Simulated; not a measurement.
# NaBeH2: one candidate of a structure search

The task: take a trial cell of NaBeH2 to zero force and stress.

Method: DFT PBE, scalar-relativistic, plane waves, PAW.

1 further run of the same task is left out (it didn't finish).

### Step 1. The starting structure

Symmetry: Immm, No. 71, orthorhombic system. Conventional cell: a = 3.685 Å, b = 3.934 Å, c = 5.136 Å, α = 90.00°, β = 90.00°, γ = 90.00°. Around Na (site symmetry mmm) lie 2 Be at 1.84 Å and 2 H at 1.89 Å. Be (site symmetry mmm) has 2 Na at 1.84 Å and 4 H at 2.08 Å as nearest neighbours. H (site symmetry mm2) has 1 H at 1.36 Å and 1 Na at 1.89 Å as nearest neighbours.

As a file:

```xyz
4
Lattice="-1.8425 1.9669 2.5680 1.8425 -1.9669 2.5680 1.8425 1.9669 -2.5680" Properties=species:S:1:pos:R:3 pbc="T T T"
Na    0.0000    0.0000    0.0000
Be    1.8425    0.0000    0.0000
H     0.0000    0.0000    1.8890
H     0.0000    0.0000    3.2469
```

Recipe of the guess: random cell by space group and Wyckoff sites (Immm, No. 71). Its size is a rough estimate.

### Step 2. The guess as it stands, on a coarse mesh

input.yaml

```yaml
crystal:
  lattice:
    - [-1.84245218, 1.96692238, 2.56797894]
    - [1.84245218, -1.96692238, 2.56797894]
    - [1.84245218, 1.96692238, -2.56797894]
  atoms:
    - { symbol: Na, position: [0.0, 0.0, 0.0] }
    - { symbol: Be, position: [0.0, 0.5, 0.5] }
    - { symbol: H, position: [0.36780742, 0.36780742, 0.0] }
    - { symbol: H, position: [0.63219258, 0.63219258, 0.0] }
basis:
  ecutwfc: 420
kpoints:
  mp_grid: { grid: [6, 6, 6] }
hamiltonian:
  xc: pbe
scf:
  occupations: { method: gaussian, width: 0.1 }
  lower_state_search: "off"
output:
  forces: true
  stress: true
  eigenvalues: true
```

Command:

```sh
dft run input.yaml --threads 1 --pin off --max-ram 2048MiB --backend cpu --events-out ev --progress --plain --runs-dir out
```

What it wrote, cut to the lines that bear on the results:

```text
[...]
SCF converged after 6 iterations
Free energy (F): -1603.847882 eV
[...]
E sigma→0 (E₀):  -1603.845057 eV
Entropy (-TS):   -0.005649 eV (-1.412 meV/atom)
Fermi energy:    4.685053 eV
[...]
--- Forces (eV/Å), atoms counted from 1 ---
  atom   1  Na     0.00000000     0.00000000     0.00000000
  atom   2  Be     0.00000000     0.00000000    -0.00000000
  atom   3  H      0.00000000     0.00000000     0.82751249
  atom   4  H      0.00000000     0.00000000    -0.82751249
[...]
--- Stress (GPa, compression-positive) ---
       70.998728       0.000000       0.000000
        0.000000     -19.768656       0.000000
        0.000000       0.000000      11.088675
  P = ⅓ Tr σ = 20.7729 GPa (207.729 kbar)
--- Band table (eV; the first three rows and the last of 46) ---
  k-point 0: bands = ["-48.9854", "-21.4527", "-20.7149", "-20.7053", "-4.4921", "6.5952", "7.7102", "7.7471", "8.6659", "9.5211", "12.0891"]
[...]
```

It took 1.7 s on 1 thread of Arm Neoverse V2, shared host; peak memory 0.28 GiB.

The probe gives pressure 20.8 GPa, largest force 0.83 eV/Å, gap on this mesh none (metal). A guess like this is first relaxed loosely on the coarse mesh.

### Step 3. A loose first relaxation

input.yaml, as its differences from that of step 2:

```diff
@@ -23 +23,6 @@
   eigenvalues: true
+relax:
+  adjacent_minimum: "off"
+  f_tol: 0.04
+  max_steps: 70
+  cell: { stress_tol: 0.4 }
```

Command:

```sh
dft run input.yaml --threads 1 --pin off --max-ram 2048MiB --backend cpu --events-out ev --progress --plain --runs-dir out
```

What it wrote:

```text
Warning: RAYON_NUM_THREADS=1 ignored (pool sized by the plan → 1); use --threads N
Engine: dft, aarch64-unknown-linux-gnu
Pseudopotentials: kind: paw
Pseudopotential: Na, paw, valence charge 9, recommended cutoff 420 eV (normal), Na.paw
Pseudopotential: Be, paw, valence charge 2, recommended cutoff 420 eV (normal), Be.paw
Pseudopotential: H, paw, valence charge 1, recommended cutoff 420 eV (normal), H.paw
Functional definition: PBE
  parameter kappa = 0.804
  parameter beta = 0.06672455060314922
  exchange = pbe_x(kappa = kappa, mu = beta*pi^2/3)
  correlation = pbe_c(beta = beta)
Crystal: 4 atoms, lattice volume = 37.225 Å³
Basis set: ecut = 420 eV, 733 PW (Γ), exchange–correlation on 50×50×50 points (8 copies of the dense FFT grid, shifted against one another)
Bands: 11, of which v1, the nominal top of the filled ones, is band 7 counted from 1 (6 counted from 0)
Symmetry: 8 space group operations
Space group: Immm (ITA 71), of the structure as read, at distance tolerance 3.3e-5 Å
k-points: 46 of 216
Non-local potential: Na, projectors of the file, l = 0: 3, l = 1: 2, l = 2: 1
Non-local potential: Be, projectors of the file, l = 0: 2, l = 1: 2, l = 2: 1
Non-local potential: H, projectors of the file, l = 0: 2, l = 1: 1
PAW form: soft (Blöchl's): semilocal exchange-correlation on the pseudo side does not see the compensation charge
PAW one-centre angular grid: Na, 110 points (default); XC on 64 Gauss nodes
PAW one-centre angular grid: Be, 110 points (default); XC on 64 Gauss nodes
PAW one-centre angular grid: H, 110 points (default); XC on 64 Gauss nodes
Initial density: superposition of atomic densities (neutral atoms: chi_scale 0, normalization atom), corrected by the library's trained network
Initial wavefunctions: pseudopotential atomic-orbital guess
Functional: x = pbe(κ = 0.804, μ = 0.2195149727645171), c = pbe(β = 0.06672455060314922)
SCF iter   1: F=—  HF=-1603.851088 eV  |F-HF|=—  |Δ(HF+E_count)|=         —  Δρ=1.01e-2  dr2=3.55e-2  ethr=1.77e-3  ⟨swp⟩=5.7  Hψ=3263  notcnv=0
preconditioner: auto → none  [metal: Δε(μ)=0.083 eV  Ē_g=8.280 eV  σ=0.100 eV  W_gap=0.43  n_scr=8 (ndim 8)  ℏωp=13.6 eV  f_vac=0.000  D(μ)=1.07/eV (n_scr^D=8)  sad-step TF]
SCF iter   2: F=—  HF=-1603.848034 eV  |F-HF|=—  |Δ(HF+E_count)|=   3.05e-3  Δρ=5.86e-3  dr2=1.28e-2  ethr=2.73e-4  ⟨swp⟩=1.0  Hψ=876  notcnv=0
SCF iter   3: F=—  HF=-1603.847816 eV  |F-HF|=—  |Δ(HF+E_count)|=   2.18e-4  Δρ=5.48e-4  dr2=9.82e-5  ethr=9.82e-5  ⟨swp⟩=2.3  Hψ=620  notcnv=0
SCF iter   4: F=—  HF=-1603.847883 eV  |F-HF|=—  |Δ(HF+E_count)|=   6.74e-5  Δρ=1.33e-4  dr2=9.70e-6  ethr=7.56e-7  ⟨swp⟩=2.2  Hψ=644  notcnv=0
SCF iter   5: F=—  HF=-1603.847882 eV  |F-HF|=—  |Δ(HF+E_count)|=   1.17e-6  Δρ=5.94e-5  dr2=9.88e-7  ethr=7.46e-8  ⟨swp⟩=2.0  Hψ=588  notcnv=0
SCF iter   6: F=-1603.847882 eV  HF=-1603.847882 eV  |F-HF|=2.16e-8  |Δ(HF+E_count)|=   2.51e-8  Δρ=1.48e-5  dr2=7.84e-8  ethr=7.69e-10  ⟨swp⟩=4.0  Hψ=2087  notcnv=0
SCF 1 converged in 6 iterations: F = -1603.847882 eV  dr2 = 7.84e-8
relax step   1: F+E_penalty+E_count = -1603.84788210 eV  Δ(F+E_penalty+E_count) = +0.000e0 eV  max|allowed force component| = 8.275e-1 eV/Å  Δτ_max = 0.0000 Å  P = +20.773 GPa  Ω = 37.225 Å³  (6 SCF iters, dr2 threshold 1.00e-7 eV, accepted)
Crystal: 4 atoms, lattice volume = 37.751 Å³
Basis set: ecut = 420 eV, 729 PW (Γ), exchange–correlation on 50×50×50 points (8 copies of the dense FFT grid, shifted against one another)
Initial density: handed on by an earlier stage of this run
Initial wavefunctions: those handed on with the density
iter 1 solved again at ethr=9.94e-5 eV; its pass at ethr=3.10e-3 eV (dr2=1.29e-2 eV) is discarded
SCF iter   1: F=—  HF=-1604.891372 eV  |F-HF|=—  |Δ(HF+E_count)|=         —  Δρ=5.98e-3  dr2=1.30e-2  ethr=9.94e-5  ⟨swp⟩=1.0  Hψ=3789  notcnv=0
preconditioner: auto → none  [metal: Δε(μ)=0.016 eV  Ē_g=8.577 eV  σ=0.100 eV  W_gap=0.09  n_scr=8 (ndim 8)  ℏωp=13.5 eV  f_vac=0.000  D(μ)=1.88/eV (n_scr^D=14)]
SCF iter   2: F=—  HF=-1604.888601 eV  |F-HF|=—  |Δ(HF+E_count)|=   2.77e-3  Δρ=2.53e-3  dr2=1.66e-3  ethr=9.94e-5  ⟨swp⟩=1.8  Hψ=656  notcnv=0
SCF iter   3: F=—  HF=-1604.888487 eV  |F-HF|=—  |Δ(HF+E_count)|=   1.14e-4  Δρ=7.40e-4  dr2=1.68e-4  ethr=1.27e-5  ⟨swp⟩=1.0  Hψ=506  notcnv=0
SCF iter   4: F=—  HF=-1604.888508 eV  |F-HF|=—  |Δ(HF+E_count)|=   2.12e-5  Δρ=8.82e-5  dr2=2.08e-6  ethr=1.29e-6  ⟨swp⟩=1.8  Hψ=601  notcnv=0
SCF iter   5: F=-1604.888509 eV  HF=-1604.888509 eV  |F-HF|=6.99e-9  |Δ(HF+E_count)|=   7.39e-7  Δρ=2.40e-5  dr2=1.50e-7  ethr=3.08e-9  ⟨swp⟩=5.4  Hψ=2489  notcnv=0
SCF 2 converged in 5 iterations: F = -1604.888509 eV  dr2 = 1.50e-7
relax step   2: F+E_penalty+E_count = -1604.88850864 eV  Δ(F+E_penalty+E_count) = -1.041e0 eV  max|allowed force component| = 5.539e-1 eV/Å  Δτ_max = 0.0619 Å  P = +16.621 GPa  Ω = 37.751 Å³  energy of the carried Pulay correction = -3.561e-4 eV  (5 SCF iters, dr2 threshold 4.00e-7 eV, accepted)
Crystal: 4 atoms, lattice volume = 38.992 Å³
Basis set: ecut = 420 eV, 777 PW (Γ), exchange–correlation on 50×50×50 points (8 copies of the dense FFT grid, shifted against one another)
iter 1 solved again at ethr=4.89e-5 eV; its pass at ethr=3.10e-3 eV (dr2=6.36e-3 eV) is discarded
SCF iter   1: F=—  HF=-1605.574128 eV  |F-HF|=—  |Δ(HF+E_count)|=         —  Δρ=3.42e-3  dr2=6.47e-3  ethr=4.89e-5  ⟨swp⟩=1.0  Hψ=3717  notcnv=0
preconditioner: auto → none  [metal: Δε(μ)=0.051 eV  Ē_g=8.650 eV  σ=0.100 eV  W_gap=0.27  n_scr=8 (ndim 8)  ℏωp=13.3 eV  f_vac=0.000  D(μ)=1.20/eV (n_scr^D=12)]
SCF iter   2: F=—  HF=-1605.571882 eV  |F-HF|=—  |Δ(HF+E_count)|=   2.25e-3  Δρ=1.55e-3  dr2=8.60e-4  ethr=4.89e-5  ⟨swp⟩=2.1  Hψ=757  notcnv=0
SCF iter   3: F=—  HF=-1605.571698 eV  |F-HF|=—  |Δ(HF+E_count)|=   1.84e-4  Δρ=3.34e-4  dr2=3.77e-5  ethr=6.62e-6  ⟨swp⟩=1.7  Hψ=589  notcnv=0
SCF iter   4: F=—  HF=-1605.571724 eV  |F-HF|=—  |Δ(HF+E_count)|=   2.65e-5  Δρ=6.11e-5  dr2=8.89e-7  ethr=2.90e-7  ⟨swp⟩=2.3  Hψ=796  notcnv=0
SCF iter   5: F=-1605.571725 eV  HF=-1605.571725 eV  |F-HF|=5.42e-9  |Δ(HF+E_count)|=   4.11e-7  Δρ=9.30e-6  dr2=3.66e-8  ethr=3.08e-9  ⟨swp⟩=5.3  Hψ=2327  notcnv=0
SCF 3 converged in 5 iterations: F = -1605.571725 eV  dr2 = 3.66e-8
relax step   3: F+E_penalty+E_count = -1605.57172466 eV  Δ(F+E_penalty+E_count) = -6.832e-1 eV  max|allowed force component| = 4.184e-1 eV/Å  Δτ_max = 0.0266 Å  P = +13.167 GPa  Ω = 38.992 Å³  energy of the carried Pulay correction = -1.176e-3 eV  (5 SCF iters, dr2 threshold 4.00e-7 eV, accepted)
[... from here on, the SCF cycles and remarks between the steps are left out ...]
relax step   4: F+E_penalty+E_count = -1606.12631229 eV  Δ(F+E_penalty+E_count) = -5.546e-1 eV  max|allowed force component| = 2.595e-1 eV/Å  Δτ_max = 0.0215 Å  P = +10.309 GPa  Ω = 40.140 Å³  energy of the carried Pulay correction = -1.911e-3 eV  (5 SCF iters, dr2 threshold 4.00e-7 eV, accepted)
relax step   5: F+E_penalty+E_count = -1606.57790490 eV  Δ(F+E_penalty+E_count) = -4.516e-1 eV  max|allowed force component| = 9.731e-2 eV/Å  Δτ_max = 0.0130 Å  P = +7.843 GPa  Ω = 41.088 Å³  energy of the carried Pulay correction = -2.503e-3 eV  (5 SCF iters, dr2 threshold 4.00e-7 eV, accepted)
relax step   6: F+E_penalty+E_count = -1606.97632122 eV  Δ(F+E_penalty+E_count) = -3.984e-1 eV  max|allowed force component| = 2.635e-1 eV/Å  Δτ_max = 0.0001 Å  P = +5.880 GPa  Ω = 41.698 Å³  energy of the carried Pulay correction = -2.876e-3 eV  (4 SCF iters, dr2 threshold 4.00e-7 eV, accepted)
relax step   7: F+E_penalty+E_count = -1607.37836078 eV  Δ(F+E_penalty+E_count) = -4.020e-1 eV  max|allowed force component| = 7.076e-1 eV/Å  Δτ_max = 0.0518 Å  P = +4.265 GPa  Ω = 42.040 Å³  energy of the carried Pulay correction = -3.082e-3 eV  (5 SCF iters, dr2 threshold 4.00e-7 eV, accepted)
relax step   8: F+E_penalty+E_count = -1607.93567698 eV  Δ(F+E_penalty+E_count) = -5.573e-1 eV  max|allowed force component| = 5.464e-1 eV/Å  Δτ_max = 0.1336 Å  P = +1.534 GPa  Ω = 42.216 Å³  energy of the carried Pulay correction = -3.188e-3 eV  (5 SCF iters, dr2 threshold 4.00e-7 eV, accepted)
relax step   9: F+E_penalty+E_count = -1608.33413577 eV  Δ(F+E_penalty+E_count) = -3.985e-1 eV  max|allowed force component| = 1.439e-1 eV/Å  Δτ_max = 0.0947 Å  P = +0.113 GPa  Ω = 41.273 Å³  energy of the carried Pulay correction = -2.616e-3 eV  (5 SCF iters, dr2 threshold 4.00e-7 eV, accepted)
relax step  10: F+E_penalty+E_count = -1608.66996023 eV  Δ(F+E_penalty+E_count) = -3.358e-1 eV  max|allowed force component| = 4.123e-1 eV/Å  Δτ_max = 0.0325 Å  P = -0.275 GPa  Ω = 39.694 Å³  energy of the carried Pulay correction = -1.628e-3 eV  (5 SCF iters, dr2 threshold 4.00e-7 eV, accepted)
relax step  11: F+E_penalty+E_count = -1608.97837825 eV  Δ(F+E_penalty+E_count) = -3.084e-1 eV  max|allowed force component| = 2.667e-1 eV/Å  Δτ_max = 0.0005 Å  P = +0.275 GPa  Ω = 37.720 Å³  energy of the carried Pulay correction = -3.348e-4 eV  (5 SCF iters, dr2 threshold 4.00e-7 eV, accepted)
relax step  12: F+E_penalty+E_count = -1609.12401178 eV  Δ(F+E_penalty+E_count) = -1.456e-1 eV  max|allowed force component| = 4.516e-2 eV/Å  Δτ_max = 0.0059 Å  P = +3.572 GPa  Ω = 35.631 Å³  energy of the carried Pulay correction = +1.110e-3 eV  (5 SCF iters, dr2 threshold 4.00e-7 eV, accepted)
relax step  13: F+E_penalty+E_count = -1609.11997950 eV  Δ(F+E_penalty+E_count) = +4.032e-3 eV  max|allowed force component| = 3.420e-1 eV/Å  Δτ_max = 0.0402 Å  P = -1.890 GPa  Ω = 38.372 Å³  energy of the carried Pulay correction = -7.694e-4 eV  (5 SCF iters, dr2 threshold 4.00e-7 eV, rejected (line search))
relax step  14: F+E_penalty+E_count = -1609.14958107 eV  Δ(F+E_penalty+E_count) = -2.557e-2 eV  max|allowed force component| = 8.045e-2 eV/Å  Δτ_max = 0.0049 Å  P = +1.556 GPa  Ω = 36.572 Å³  energy of the carried Pulay correction = +4.492e-4 eV  (6 SCF iters, accepted)
relax step  15: F+E_penalty+E_count = -1609.16589896 eV  Δ(F+E_penalty+E_count) = -1.632e-2 eV  max|allowed force component| = 5.879e-2 eV/Å  Δτ_max = 0.0098 Å  P = +0.389 GPa  Ω = 37.217 Å³  energy of the carried Pulay correction = +5.136e-6 eV  (4 SCF iters, dr2 threshold 4.00e-7 eV, accepted)
relax step  16: F+E_penalty+E_count = -1609.16854560 eV  Δ(F+E_penalty+E_count) = -2.647e-3 eV  max|allowed force component| = 9.491e-3 eV/Å  Δτ_max = 0.0103 Å  P = +0.042 GPa  Ω = 37.546 Å³  energy of the carried Pulay correction = -2.176e-4 eV  (4 SCF iters, dr2 threshold 4.00e-7 eV, accepted)
relax step  17: F+E_penalty+E_count = -1609.43313032 eV  Δ(F+E_penalty+E_count) = -2.646e-1 eV  max|allowed force component| = 3.536e-3 eV/Å  Δτ_max = 0.0000 Å  P = +6.052 GPa  Ω = 37.546 Å³  stress off target by 1.29e1 GPa  SCF on the basis re-selected at this cell (its energy is not comparable with the rows above)  (6 SCF iters)
relax step  18: F+E_penalty+E_count = -1609.53580440 eV  Δ(F+E_penalty+E_count) = -1.027e-1 eV  max|allowed force component| = 3.123e-2 eV/Å  Δτ_max = 0.0034 Å  P = +3.866 GPa  Ω = 39.469 Å³  energy of the carried Pulay correction = -1.633e-3 eV  (5 SCF iters, dr2 threshold 4.00e-7 eV, accepted)
relax step  19: F+E_penalty+E_count = -1609.59349493 eV  Δ(F+E_penalty+E_count) = -5.769e-2 eV  max|allowed force component| = 1.336e-2 eV/Å  Δτ_max = 0.0084 Å  P = +2.042 GPa  Ω = 41.520 Å³  energy of the carried Pulay correction = -3.820e-3 eV  (5 SCF iters, dr2 threshold 4.00e-7 eV, accepted)
relax step  20: F+E_penalty+E_count = -1609.62118866 eV  Δ(F+E_penalty+E_count) = -2.769e-2 eV  max|allowed force component| = 7.481e-3 eV/Å  Δτ_max = 0.0007 Å  P = +0.721 GPa  Ω = 43.356 Å³  energy of the carried Pulay correction = -6.205e-3 eV  (5 SCF iters, dr2 threshold 4.00e-7 eV, accepted)
relax step  21: F+E_penalty+E_count = -1609.63027731 eV  Δ(F+E_penalty+E_count) = -9.089e-3 eV  max|allowed force component| = 1.760e-2 eV/Å  Δτ_max = 0.0022 Å  P = +0.071 GPa  Ω = 44.667 Å³  energy of the carried Pulay correction = -8.151e-3 eV  (5 SCF iters, dr2 threshold 4.00e-7 eV, accepted)
relax step  22: F+E_penalty+E_count = -1609.63051189 eV  Δ(F+E_penalty+E_count) = -2.346e-4 eV  max|allowed force component| = 1.875e-3 eV/Å  Δτ_max = 0.0034 Å  P = -0.052 GPa  Ω = 44.866 Å³  energy of the carried Pulay correction = -8.447e-3 eV  (5 SCF iters, accepted)
relax step  23: F+E_penalty+E_count = -1609.64262507 eV  Δ(F+E_penalty+E_count) = -1.211e-2 eV  max|allowed force component| = 3.078e-3 eV/Å  Δτ_max = 0.0000 Å  P = +0.055 GPa  Ω = 44.866 Å³  stress off target by 4.03e-1 GPa  SCF on the basis re-selected at this cell (its energy is not comparable with the rows above)  (5 SCF iters)
relax step  24: F+E_penalty+E_count = -1609.64316589 eV  Δ(F+E_penalty+E_count) = -5.408e-4 eV  max|allowed force component| = 1.776e-3 eV/Å  Δτ_max = 0.0023 Å  P = +0.020 GPa  Ω = 45.068 Å³  energy of the carried Pulay correction = -1.168e-4 eV  (4 SCF iters, dr2 threshold 4.00e-7 eV, accepted)
iter 1 solved again at ethr=7.29e-7 eV; its pass at ethr=3.10e-3 eV (dr2=9.48e-5 eV) is discarded
SCF iter   1: F=—  HF=-1609.643194 eV  |F-HF|=—  |Δ(HF+E_count)|=         —  Δρ=1.33e-4  dr2=2.33e-7  ethr=7.29e-7  ⟨swp⟩=2.1  Hψ=4364  notcnv=0
eigensolver tolerance schedule: the retry pair's looser diagonalisation over-reported the residual by 405.49 of it (diagonalisation noise at 0.11 of the residual, at the tolerance the schedule requests for it); recorded, not acted on — ethr = c·dr2/N_el stays at c = 1.0e-1
preconditioner: auto → none  [insulator: Δε(μ)=0.127 eV  Ē_g=9.560 eV  σ=0.100 eV  W_gap=0.56  n_scr=8 (ndim 8)  ℏωp=12.4 eV  f_vac=0.000  D(μ)=0.30/eV (n_scr^D=0)  ε∞_Penn≈2.7]
SCF iter   2: F=—  HF=-1609.643246 eV  |F-HF|=—  |Δ(HF+E_count)|=   5.20e-5  Δρ=6.65e-5  dr2=6.16e-8  ethr=1.79e-9  ⟨swp⟩=2.1  Hψ=705  notcnv=0
SCF iter   3: F=—  HF=-1609.643281 eV  |F-HF|=—  |Δ(HF+E_count)|=   3.57e-5  Δρ=6.70e-6  dr2=1.14e-8  ethr=4.74e-10  ⟨swp⟩=2.0  Hψ=743  notcnv=0
SCF iter   4: F=-1609.643282 eV  HF=-1609.643282 eV  |F-HF|=1.45e-9  |Δ(HF+E_count)|=   2.62e-7  Δρ=7.83e-7  dr2=3.44e-10  ethr=1.97e-11  ⟨swp⟩=4.4  Hψ=1658  notcnv=0
SCF 25 converged in 4 iterations: F = -1609.643282 eV  dr2 = 3.44e-10
relax step  25: F+E_penalty+E_count = -1609.64328154 eV  Δ(F+E_penalty+E_count) = -1.156e-4 eV  max|allowed force component| = 1.742e-3 eV/Å  Δτ_max = 0.0000 Å  P = +0.019 GPa  Ω = 45.068 Å³  stress off target by 7.83e-2 GPa  SCF on the basis re-selected at this cell (its energy is not comparable with the rows above)  (4 SCF iters)
basis re-selected at this cell: Δ(F+E_penalty+E_count) = -1.156e-4 eV, ΔP = -0.001 GPa vs the last step (what re-selecting the basis moved, of the pressure what is left beyond the Pulay correction that the steps carried, after the strain that the cell walked since its last selection, with what the two solves' SCF thresholds leave and, on support functions, any second-order correction that the steps lacked; it is no measure of the basis error at this ecutwfc). This SCF's stress stands 7.83e-2 GPa from its target on what of the cell is left free (relax.cell.stress_tol is 4.00e-1 GPa) and its largest allowed force component is 1.74e-3 eV/Å (relax.f_tol is 4.00e-2 eV/Å): within both
SCF converged after 4 iterations
Free energy (F): -1609.643282 eV
Harris-Foulkes:  -1609.643282 eV  (|F-HF|=1.45e-9)
Internal energy: -1609.641764 eV  (E = F + TS)
E sigma→0 (E₀):  -1609.642523 eV
Entropy (-TS):   -0.001517 eV (-0.379 meV/atom)
Fermi energy:    3.797475 eV
--- Per-component energies (eV) ---
  E_band       = -241.428653
  E_kinetic    = 167.612942
  E_local      = -1495.377263  (includes V_loc(G=0)·N_el)
  E_nonlocal   = 122.176644
  E_hartree    = 549.786971
  E_xc         = -75.937527
  E_vxc        = -93.106943  (∫ρ·V_xc dr)
  E_paw        = -323.522496  (= ΣΔE_a)
  E_vpaw       = -42.305784  (= ΣTr[D̂ρ^β])
  E_aug_tail   = -0.002552  (compensation charges beyond the density's cutoff)
  E_ewald      = -554.378483
  E_smearing   = -0.001517  (= −TS)
  E_closure    = -0.000000  (closes the sum)
  Σ components = -1609.643282   (vs F -1609.643282, Δ=0.00e0)
--- Forces (eV/Å), atoms counted from 1 ---
  atom   1  Na     0.00000000     0.00000000     0.00000000
  atom   2  Be     0.00000000     0.00000000     0.00000000
  atom   3  H      0.00000000     0.00000000     0.00174248
  atom   4  H      0.00000000     0.00000000    -0.00174248
  max |Σ_I F_I| component: 0.00e0 eV/Å
--- Stress (GPa, compression-positive) ---
        0.078278       0.000000       0.000000
        0.000000       0.005553       0.000000
        0.000000       0.000000      -0.026455
  P = ⅓ Tr σ = 0.0191 GPa (0.191 kbar)
--- Band table (eV; the first three rows and the last of 46) ---
  k-point 0: bands = ["-50.6290", "-22.4533", "-22.4428", "-22.1304", "-5.4374", "-1.6236", "3.4275", "4.6915", "6.4747", "9.0544", "10.2527"]
  k-point 1: bands = ["-50.5857", "-22.4146", "-22.4044", "-22.3995", "-4.8206", "-1.0108", "3.5143", "5.9933", "7.4699", "9.2832", "11.0444"]
  k-point 2: bands = ["-50.4979", "-22.9207", "-22.3365", "-22.3269", "-3.2520", "0.7820", "4.6651", "7.1688", "9.7230", "9.7740", "10.8994"]
  k-point 45: bands = ["-50.6289", "-22.4562", "-22.4469", "-22.1304", "-4.4357", "-2.7251", "1.4980", "3.0755", "9.7536", "12.7676", "13.7619"]
--- Relaxed structure (22 steps of the walk, 21 accepted, 3 SCFs on fresh bases) ---
  F+E_penalty+E_count = -1609.64328154 eV   max|allowed force component| = 1.742e-3 eV/Å   (the final SCF, on the basis selected at the relaxed cell)
  cell:  # Å, volume = 45.0681 Å³
    - [-2.9765424915855068, 1.1532726751717175, 3.282199282916913]
    - [2.9765424915855068, -1.1532726751717175, 3.282199282916913]
    - [2.9765424915855068, 1.1532726751717175, -3.282199282916913]
  atoms:
    - { symbol: Na, position: [1.4460369526094526e-18, 1.4460369526094526e-18, -2.2598810890410632e-35] }
    - { symbol: Be, position: [1.4460369526094526e-18, 0.5, 0.5] }
    - { symbol: H, position: [0.3378879679718262, 0.3378879679718262, 1.4454161313646413e-35] }
    - { symbol: H, position: [0.6621120320281737, 0.6621120320281737, 3.0743460467174845e-35] }
```

Run time: 37 s. Hardware: 1 thread of Arm Neoverse V2, shared host; peak memory 0.32 GiB.

Relaxation path:

```csv
step,energy from step 1 (eV/cell),largest force component (eV/Å),pressure (GPa),volume (Å³)
1,0.0000,0.8275,20.77,37.23
2,-1.0406,0.5539,16.62,37.75
3,-1.7238,0.4184,13.17,38.99
4,-2.2784,0.2595,10.31,40.14
5,-2.7300,0.0973,7.84,41.09
6,-3.1284,0.2635,5.88,41.70
7,-3.5305,0.7076,4.26,42.04
8,-4.0878,0.5464,1.53,42.22
9,-4.4863,0.1439,0.11,41.27
10,-4.8221,0.4123,-0.27,39.69
11,-5.1305,0.2666,0.27,37.72
12,-5.2761,0.0452,3.57,35.63
13,-5.2721,0.3420,-1.89,38.37
14,-5.3017,0.0805,1.56,36.57
15,-5.3180,0.0588,0.39,37.22
16,-5.3207,0.0095,0.04,37.55
17,-5.5852,0.0035,6.05,37.55
18,-5.6879,0.0312,3.87,39.47
19,-5.7456,0.0134,2.04,41.52
20,-5.7733,0.0075,0.72,43.36
21,-5.7824,0.0176,0.07,44.67
22,-5.7826,0.0019,-0.05,44.87
23,-5.7947,0.0031,0.06,44.87
24,-5.7953,0.0018,0.02,45.07
25,-5.7954,0.0017,0.02,45.07
```

Step 1 is the start. Steps 17, 23, 25 each repeat the geometry before them on a plane-wave basis chosen anew, so the energy can jump there without any move. Step 13 was tried and not accepted.

Lengths and angles in the start's conventional setting:

|  | before | after | change |
| --- | --- | --- | --- |
| a (Å) | 3.685 | 5.953 | +61.6 % |
| b (Å) | 3.934 | 2.307 | -41.4 % |
| c (Å) | 5.136 | 6.564 | +27.8 % |
| volume (Å³/atom) | 9.31 | 11.27 | +21.1 % |
| shortest distance (Å) | 1.358 | 1.569 | +15.6 % |
| space group (0.01 Å) | Immm | Immm | same |

The run keeps the 8 symmetry operations of the start, so it could not have lowered the symmetry.

(Continued in part 2 of 2.)
